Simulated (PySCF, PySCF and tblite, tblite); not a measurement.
# C6H12Se: telling isomers apart by computed NMR, part 4 of 4

PySCF and tblite. Atoms count from 0.

## (12) Shieldings, isomer A, conformer 1: B97-D/pcSseg-1 in methanol

The job: settings as JSON, then the geometry in Å.

```
{"job": {"xc": "B97-D", "basis": "pcSseg-1", "solvent": "methanol", "kind": "nmr", "pop": false}, "charge": 0, "multiplicity": 1}
C     -2.478833     0.014205    -0.854814
C     -1.410638    -0.030362     0.219821
C     -0.345913     1.047324     0.076692
C      0.861708     0.637215     0.910417
C      1.302528    -0.758621     0.479797
C      2.156752    -0.768339    -0.776273
Se    -0.401830    -1.761561     0.188194
H     -3.014203     0.961755    -0.807942
H     -2.031488    -0.084956    -1.841929
H     -3.193648    -0.795161    -0.718455
H     -1.870798     0.021623     1.211899
H     -0.058148     1.142044    -0.972467
H     -0.740985     2.010067     0.407187
H      1.684918     1.343659     0.788417
H      0.577215     0.621040     1.965418
H      1.832095    -1.271589     1.287053
H      2.385502    -1.791239    -1.069180
H      1.642331    -0.284817    -1.603360
H      3.093629    -0.243036    -0.594035
```

Log:

```text
coarse grid: 68080 points
cycle   1  E = -2638.0917978255  dE = -5.838e-01  |g| = 7.962e-01  |ddm| = 3.969e+00
cycle   2  E = -2637.9759706284  dE =  1.158e-01  |g| = 9.100e-01  |ddm| = 1.343e+00
cycle   3  E = -2638.1687892164  dE = -1.928e-01  |g| = 2.574e-01  |ddm| = 1.061e+00
cycle   4  E = -2638.1844314928  dE = -1.564e-02  |g| = 1.065e-01  |ddm| = 3.641e-01
cycle   5  E = -2638.1872736409  dE = -2.842e-03  |g| = 1.302e-02  |ddm| = 9.553e-02
cycle   6  E = -2638.1873025443  dE = -2.890e-05  |g| = 2.039e-03  |ddm| = 1.548e-02
cycle   7  E = -2638.1873035347  dE = -9.903e-07  |g| = 1.250e-03  |ddm| = 4.244e-03
final grid: 144792 points
cycle   8  E = -2638.1872546422  dE =  1.297e-07  |g| = 1.829e-03  |ddm| = 4.816e-03
cycle   9  E = -2638.1872536133  dE =  1.029e-06  |g| = 2.761e-03  |ddm| = 3.994e-03
cycle  10  E = -2638.1872553399  dE = -1.727e-06  |g| = 3.269e-04  |ddm| = 2.419e-03
cycle  11  E = -2638.1872553632  dE = -2.331e-08  |g| = 2.382e-05  |ddm| = 3.275e-04
cycle  12  E = -2638.1872553634  dE = -1.237e-10  |g| = 8.406e-06  |ddm| = 3.166e-05
converged SCF energy = -2638.1872553634

GIAO shielding tensors (ppm)
atom      isotropic    diamagn.    paramagn.     s11        s22        s33       span
  0 C      157.035     245.020     -87.985    137.546    153.081    180.477     42.931
  1 C      121.780     247.888    -126.109     72.144    142.485    150.710     78.566
  2 C      138.727     249.262    -110.535    107.190    141.716    167.276     60.086
  3 C      136.686     248.689    -112.003    106.872    145.332    157.854     50.981
  4 C      123.499     248.097    -124.598     81.809    133.348    155.338     73.529
  5 C      152.941     246.890     -93.949    127.479    148.201    183.145     55.666
  6 Se    1245.867    3003.493   -1757.625    799.086   1057.307   1881.209   1082.123
  7 H       30.062      28.058       2.004     25.291     27.136     37.760     12.470
  8 H       30.579      29.988       0.592     26.863     29.576     35.299      8.437
  9 H       30.094      28.454       1.640     24.902     28.033     37.347     12.445
 10 H       27.658      31.766      -4.108     23.025     25.852     34.096     11.071
 11 H       29.909      32.633      -2.725     26.425     29.215     34.087      7.662
 12 H       29.643      30.882      -1.238     24.877     27.452     36.600     11.724
 13 H       29.806      31.027      -1.221     24.968     27.463     36.988     12.020
 14 H       29.595      31.536      -1.941     25.379     27.099     36.307     10.929
 15 H       27.828      31.161      -3.334     23.451     25.616     34.416     10.965
 16 H       30.371      29.470       0.900     25.643     28.597     36.872     11.229
 17 H       30.259      30.988      -0.729     26.358     30.008     34.411      8.053
 18 H       30.384      28.842       1.541     25.482     26.946     38.723     13.241
```

It took 22 s on 1 thread of Arm Neoverse V2, shared host.

This run: HOMO -4.85 eV, LUMO -0.61 eV; dipole 2.73 D.

## (13) Single-point energy, isomer A, conformer 1: HSE06/def2-SVP in methanol

The job, as its differences from that of step 12:

```diff
@@ -1,2 +1,2 @@
-{"job": {"xc": "B97-D", "basis": "pcSseg-1", "solvent": "methanol", "kind": "nmr", "pop": false}, "charge": 0, "multiplicity": 1}
+{"job": {"xc": "HSE06", "basis": "def2-SVP", "solvent": "methanol", "kind": "sp"}, "charge": 0, "multiplicity": 1}
 C     -2.478833     0.014205    -0.854814
```

Log:

```text
coarse grid: 68080 points
cycle   1  E = -2636.3591456041  dE = -3.532e-01  |g| = 3.911e-01  |ddm| = 4.425e+00
cycle   2  E = -2636.3515497675  dE =  7.596e-03  |g| = 4.337e-01  |ddm| = 9.254e-01
cycle   3  E = -2636.4012772356  dE = -4.973e-02  |g| = 5.506e-02  |ddm| = 5.046e-01
cycle   4  E = -2636.4019302545  dE = -6.530e-04  |g| = 3.146e-02  |ddm| = 1.207e-01
cycle   5  E = -2636.4021717369  dE = -2.415e-04  |g| = 4.087e-03  |ddm| = 3.411e-02
cycle   6  E = -2636.4021745850  dE = -2.848e-06  |g| = 9.082e-04  |ddm| = 7.219e-03
final grid: 144792 points
cycle   7  E = -2636.4020227760  dE = -5.803e-08  |g| = 1.142e-03  |ddm| = 5.417e-03
cycle   8  E = -2636.4020227581  dE =  1.792e-08  |g| = 1.351e-03  |ddm| = 2.815e-03
cycle   9  E = -2636.4020230900  dE = -3.318e-07  |g| = 1.740e-04  |ddm| = 1.485e-03
cycle  10  E = -2636.4020230974  dE = -7.436e-09  |g| = 1.887e-05  |ddm| = 2.359e-04
cycle  11  E = -2636.4020230975  dE = -8.458e-11  |g| = 3.796e-06  |ddm| = 3.079e-05
converged SCF energy = -2636.4020230975
```

It took 14 s on 1 thread of Arm Neoverse V2, shared host.

Key values: HOMO -5.56 eV, LUMO 0.01 eV; dipole 2.67 D.

## (14) Boltzmann average, isomer A: properties at B97-D/pcSseg-1 in methanol

The job: settings as JSON, then the geometry in Å.

```
{"job": {"study": "conf", "smiles": "C[C@@H]1CC[C@H](C)[Se]1", "search": {"seed": 1267, "n_embed": 60, "ff_keep": 14, "window": 2.5, "nmax": 3, "temps": [250, 298.15, 350], "t_ref": 298.15, "order": 0.002}, "level": {"nmr": {"xc": "B97-D", "basis": "pcSseg-1", "solvent": "methanol"}, "sp": {"xc": "HSE06", "basis": "def2-SVP", "solvent": "methanol"}, "change": "B97-D/pcSseg-1; solvent methanol; energies HSE06/def2-SVP"}, "kind": "conf"}, "charge": 0, "multiplicity": 1}
C     -2.478833     0.014205    -0.854814
C     -1.410638    -0.030362     0.219821
C     -0.345913     1.047324     0.076692
C      0.861708     0.637215     0.910417
C      1.302528    -0.758621     0.479797
C      2.156752    -0.768339    -0.776273
Se    -0.401830    -1.761561     0.188194
H     -3.014203     0.961755    -0.807942
H     -2.031488    -0.084956    -1.841929
H     -3.193648    -0.795161    -0.718455
H     -1.870798     0.021623     1.211899
H     -0.058148     1.142044    -0.972467
H     -0.740985     2.010067     0.407187
H      1.684918     1.343659     0.788417
H      0.577215     0.621040     1.965418
H      1.832095    -1.271589     1.287053
H      2.385502    -1.791239    -1.069180
H      1.642331    -0.284817    -1.603360
H      3.093629    -0.243036    -0.594035
```

Log:

```text
conformer  sym    E(xTB)   E(DFT)   G(298.15 K)  weight  dipole/D
    1     C1      0.000    0.000    0.000   1.0000    2.670

mean shielding (ppm) by class
class atoms           250 K   298.15 K      350 K
  0 C  0,5          154.988    154.988    154.988
  1 C  1,4          122.639    122.639    122.639
  2 C  2,3          137.707    137.707    137.707
  3 Se 6           1245.867   1245.867   1245.867
  4 H  7,8,9         30.291     30.291     30.291
  5 H  10,15         27.743     27.743     27.743
  6 H  11,13         29.857     29.857     29.857
  7 H  12,14         29.619     29.619     29.619
```

Wall time 36 s (1 thread of Arm Neoverse V2, shared host). This counts the runs that the step sums up.

Against the first level, at 298 K (shieldings, ppm; largest changes first):

```csv
atoms,PBE0/pcSseg-1,B97-D/pcSseg-1 in methanol,change
Se6,1322,1246,-76
"C1, C4",133.8,122.6,-11.2
"C2, C3",144.5,137.7,-6.8
"C0, C5",160.5,155.0,-5.5
"H10, H15",27.99,27.74,-0.25
"H11, H13",29.99,29.86,-0.13
"H12, H14",29.69,29.62,-0.07
"H7, H8, H9 and 3 more",30.25,30.29,+0.04
```

Weights: from PBE0/pcSseg-1 energies 1: 100 %; from HSE06/def2-SVP in methanol energies 1: 100 % (with a dispersion term where the level has one and the same thermal terms, so they don't follow from the SCF energies alone). Times: 86 s and 36 s.

## (15) Assigning the signals

The job: settings as JSON, then the geometry in Å.

```
{"job": {"study": "set", "relation": "diastereomers", "members": [{"smiles": "[CH3:1][C@@H:2]1[CH2:3][CH2:4][C@H:5]([CH3:6])[Se:7]1"}, {"smiles": "[CH3:1][C@H:2]1[CH2:3][CH2:4][C@H:5]([CH3:6])[Se:7]1"}], "charge": 0, "search": {"seed": 1267, "n_embed": 60, "ff_keep": 14, "window": 2.5, "nmax": 3, "temps": [250, 298.15, 350], "t_ref": 298.15, "order": 0.002}, "level": {"nmr": {"xc": "PBE0", "basis": "pcSseg-1"}, "j": {"xc": "B3LYP", "basis": {"default": "6-31G*", "H": "pcJ-1"}, "nuclei": ["H", "F", "P", "Si", "B"]}}, "dp4": {"C": [1.5, 10], "H": [0.15, 10]}, "second_levels": [{"nmr": {"xc": "B97-D", "basis": "pcSseg-1", "solvent": "methanol"}, "wide": true, "sp": {"xc": "HSE06", "basis": "def2-SVP", "solvent": "methanol"}, "change": "B97-D/pcSseg-1; solvent methanol; energies HSE06/def2-SVP"}], "kind": "set"}, "charge": 0, "multiplicity": 1}
C     -2.478833     0.014205    -0.854814
C     -1.410638    -0.030362     0.219821
C     -0.345913     1.047324     0.076692
C      0.861708     0.637215     0.910417
C      1.302528    -0.758621     0.479797
C      2.156752    -0.768339    -0.776273
Se    -0.401830    -1.761561     0.188194
H     -3.014203     0.961755    -0.807942
H     -2.031488    -0.084956    -1.841929
H     -3.193648    -0.795161    -0.718455
H     -1.870798     0.021623     1.211899
H     -0.058148     1.142044    -0.972467
H     -0.740985     2.010067     0.407187
H      1.684918     1.343659     0.788417
H      0.577215     0.621040     1.965418
H      1.832095    -1.271589     1.287053
H      2.385502    -1.791239    -1.069180
H      1.642331    -0.284817    -1.603360
H      3.093629    -0.243036    -0.594035
```

Log:

```text
isomer  G rel   conformers  SMILES
A     0.000      1   C[C@@H]1CC[C@H](C)[Se]1
B     0.352      2   C[C@H]1CC[C@H](C)[Se]1

signals of isomer A at the second level: probabilities [0.99961, 0.00039]
```

The 2 candidates (diastereomers), with energies and dipoles from their ensembles above, at 298 K; shieldings at PBE0/pcSseg-1:

```csv
isomer,SMILES,conformers,ΔE,ΔG,μ rms (D)
A,C[C@@H]1CC[C@H](C)[Se]1,1,0.13,0.00,1.94
B,C[C@H]1CC[C@H](C)[Se]1,2,0.00,0.35,1.94
```

Energies in kcal/mol.

The signals of isomer A, computed at a second level (B97-D/pcSseg-1 in methanol), stand in for a spectrum. The test takes 6 C values, 8 H values (hydrogens on carbon alone). Each candidate's shieldings are matched to them by assigned atoms (like hydrogens of one group may swap) by a straight-line fit, or by a shift alone where signals are few or close (slope 1; a small slope inflates the errors), and the errors are weighed by Student-t tails (C: width 1.5 ppm, H: width 0.15 ppm).

```
candidate  C slope  C mean error  C largest  H slope  H mean error  H largest  P(C)  P(H)  P(all)
        A     0.83           0.9        1.4     0.90          0.04       0.08  98.8  96.8   100.0
        B     0.86           1.8        2.6     1.00          0.10       0.19   1.2   3.2     0.0
```

Errors in ppm, probabilities in per cent.

## (16) Outcome

This closing draws on all 4 parts.

| quantity | value |
| --- | --- |
| conformers, isomer A | 1; the first in weight is no. 1 (C1), 100 % at 298 K |
| root-mean-square dipole, isomer A | 1.94 D |
| averaged ¹³C shifts, isomer A (PBE0/pcSseg-1) | 53.1, 42.4, 26.4 ppm |
| averaged ¹H shifts, isomer A (PBE0/pcSseg-1) | 3.72, 2.02, 1.73, 1.47 ppm |
| conformers, isomer B | 2; the first in weight is no. 1 (C2), 68 % at 298 K |
| root-mean-square dipole, isomer B | 1.94 D |
| averaged ¹³C shifts, isomer B (PBE0/pcSseg-1) | 53.3, 43.8, 25.5 ppm |
| averaged ¹H shifts, isomer B (PBE0/pcSseg-1) | 3.89, 2.12, 1.58, 1.42 ppm |
| lowest in free energy | A, B, within 0.5 kcal/mol of one another |
| signals of A (B97-D/pcSseg-1 in methanol) | best fit A, 100 % |

What this shows: The search found one conformer for isomer A in the window, so the averages are its own values. Spin-orbit coupling is left out, which matters at and beside the heavy atoms. At 298 K conformer 1 holds 68 % of the ensemble for isomer B (70 % at 250 K, 66 % at 350 K). Among conformers of isomer B over 5 %, C2, C3 differ by 6.5 ppm, while the average moves by 0.3 ppm from 250 to 350 K. Among vicinal couplings, H12–H14 differs most between the conformers listed (2.0 for no. 1, 14.9 for no. 2; average 6.1 Hz). Between PBE0/pcSseg-1 and B97-D/pcSseg-1 in methanol, Se6 of isomer A changes most, by 76 ppm of raw shielding. The test names the right isomer, A, with 100 %. The stand-in spectrum is computed, so it shares geometries and errors with the candidates; a measured one would test harder.
